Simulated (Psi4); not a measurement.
# PBE/cc-pVDZ (sweep point 4) run of CaO (Calcium monoxide)

Aim: the vertical electron affinity of CaO (Calcium monoxide) at PBE/cc-pVDZ (sweep point 4), from 2 runs. 

The results are computed with Psi4 1.11.

4 further runs of the same task are left out: 4 set aside as unsound or not needed.

**1. The molecule**

CaO has 2 atoms, charge 0, and is taken as a singlet. SMILES: `[O]=[Ca]`. Geometry: a GFN2-xTB relaxation, a rough one for these elements and not checked as a minimum.

Bond lengths: O1–Ca2 1.846 Å.

**2. A single-point energy at PBE/cc-pVDZ (sweep point 4)**

Contents of input.inp:

```
memory 1600 MB

molecule geom {
  O      0.00000000     0.00000000     0.00000000
  Ca     0.00000000     0.00000000     3.48782971
  units au
  symmetry c1
}

set {
  basis cc-pVDZ
  puream true
  scf_type pk
  dft_radial_points 50
  dft_spherical_points 194
}

energy('pbe')
print_variables()
```

Run with:

```sh
$ psi4 -n 1 input.inp input.out
```

input.out:

```text
[...]
  Running in c1 symmetry.
[...]
  Nuclear repulsion =   45.873799268714883
[...]
  Multiplicity = 1
[...]
  Nalpha       = 14
  Nbeta        = 14
[...]
    Number of basis functions: 41
[...]
   @RKS iter   1:  -751.86879012294025    7.13979e-02   2.81651e-02 ADIIS/DIIS
[...]
   @RKS iter  10:  -752.50341731922572   -8.17692e-07   1.60150e-07 DIIS
[...]
    Orbital Energies [Eh]
    ---------------------
    Doubly Occupied:
       1A   -144.204553     2A    -18.630939     3A    -14.936788
       4A    -12.137976     5A    -12.137976     6A    -12.135568
       7A     -1.588258     8A     -0.922763     9A     -0.914663
      10A     -0.914663    11A     -0.642152    12A     -0.144687
      13A     -0.144687    14A     -0.140855
[...]
  @RKS Final Energy:  -752.50341731922572
   => Energetics <=
    Nuclear Repulsion Energy =             45.8737992687148832
    One-Electron Energy =               -1126.0586692140514060
    Two-Electron Energy =                 372.2263408242467904
    DFT Exchange-Correlation Energy =     -44.5448881981360643
    Empirical Dispersion Energy =           0.0000000000000000
    VV10 Nonlocal Energy =                  0.0000000000000000
    Total Energy =                       -752.5034173192257185
[...]
 Multipole Moments:
 ------------------------------------------------------------------------------------
     Multipole            Electronic (a.u.)      Nuclear  (a.u.)        Total (a.u.)
 ------------------------------------------------------------------------------------
 L = 1.  Multiply by 2.5417464519 to convert [e a0] to [Debye]
 Dipole X            :          0.0000000            0.0000000            0.0000000
 Dipole Y            :         -0.0000000            0.0000000           -0.0000000
 Dipole Z            :          2.9554514            0.0123143            2.9677656
 Magnitude           :                                                    2.9677656
[...]
```

Wall time 2.8 s (1 thread of AMD EPYC 9R45 (Zen 5), shared host); peak memory 0.41 GiB.

**3. The doublet anion**

Contents of calc.dat:

```
memory 1600 MB

molecule m {
  -1 2
  O      0.00000000     0.00000000     0.00000000
  Ca     0.00000000     0.00000000     3.48782971
  units au
  symmetry c1
}

set globals {
  basis cc-pVDZ
  reference uks
  puream true
  scf_type pk
  dft_radial_points 50
  dft_spherical_points 194
  maxiter 150
}

energy_value, wavefunction = energy('pbe', return_wfn=True)
print_variables()
```

Run with:

```sh
$ psi4 -i calc.dat -o calc.out -n 1
```

calc.out:

```text
[...]
  Running in c1 symmetry.
[...]
  Nuclear repulsion =   45.873799268714883
[...]
  Multiplicity = 2
[...]
  Nalpha       = 15
  Nbeta        = 14
[...]
    Number of basis functions: 41
[...]
   @UKS iter   1:  -751.86456134016930    7.56266e-02   2.82086e-02 ADIIS/DIIS
[...]
   @UKS iter  12:  -752.52950872339159   -9.84608e-09   1.93278e-07 DIIS
[...]
   @S^2 Observed:                7.506922105E-01
[...]
    Orbital Energies [Eh]
    ---------------------
    Alpha Occupied:
       1A   -144.020423     2A    -18.467789     3A    -14.756652
       4A    -11.957616     5A    -11.957616     6A    -11.954710
       7A     -1.409680     8A     -0.746318     9A     -0.735515
      10A     -0.735515    11A     -0.480956    12A      0.014015
      13A      0.014015    14A      0.016518    15A      0.040408
    Alpha Virtual:
      16A      0.086016    17A      0.086016    18A      0.113548
      19A      0.153808    20A      0.153808    21A      0.191926
      22A      0.205035    23A      0.205035    24A      0.205724
      25A      0.269494    26A      0.269494    27A      0.271403
[...]
  @UKS Final Energy:  -752.52950872339159
   => Energetics <=
    Nuclear Repulsion Energy =             45.8737992687148832
    One-Electron Energy =               -1130.9367704957448950
    Two-Electron Energy =                 377.1881328816128871
    DFT Exchange-Correlation Energy =     -44.6546703779745187
    Empirical Dispersion Energy =           0.0000000000000000
    VV10 Nonlocal Energy =                  0.0000000000000000
    Total Energy =                       -752.5295087233915865
[...]
 Multipole Moments:
 ------------------------------------------------------------------------------------
     Multipole            Electronic (a.u.)      Nuclear  (a.u.)        Total (a.u.)
 ------------------------------------------------------------------------------------
 L = 1.  Multiply by 2.5417464519 to convert [e a0] to [Debye]
 Dipole X            :         -0.0000000            0.0000000           -0.0000000
 Dipole Y            :          0.0000000            0.0000000            0.0000000
 Dipole Z            :          0.4293381            0.0123143            0.4416524
 Magnitude           :                                                    0.4416524
[...]
```

It took 3 s on 1 thread of AMD EPYC 9R45 (Zen 5), shared host; peak memory 0.42 GiB.

**4. Outcome**

At PBE/cc-pVDZ (sweep point 4):

```
                                         quantity          value
                        singlet CaO: total energy  -752.50342 Eh
                       singlet CaO: dipole moment         7.54 D
                         singlet CaO: HOMO energy       -3.83 eV
                         singlet CaO: LUMO energy       -2.49 eV
                       singlet CaO: HOMO–LUMO gap        1.35 eV
                      doublet anion: total energy  -752.52951 Eh
doublet anion: HOMO energy (highest over α and β)        1.10 eV
 doublet anion: LUMO energy (lowest over α and β)        1.65 eV
                              doublet anion: ⟨S²⟩          0.751
vertical electron affinity (to the doublet anion)       0.710 eV
```

What this shows: At fixed nuclei the extra electron is bound by 0.71 eV (16.4 kcal/mol). The basis has no diffuse functions, so the error can be as large as this value. The HOMO (doublet anion) lies at positive energy, 1.10 eV, as semi-local functionals often give for anions; only total energies tell whether the electron is bound.
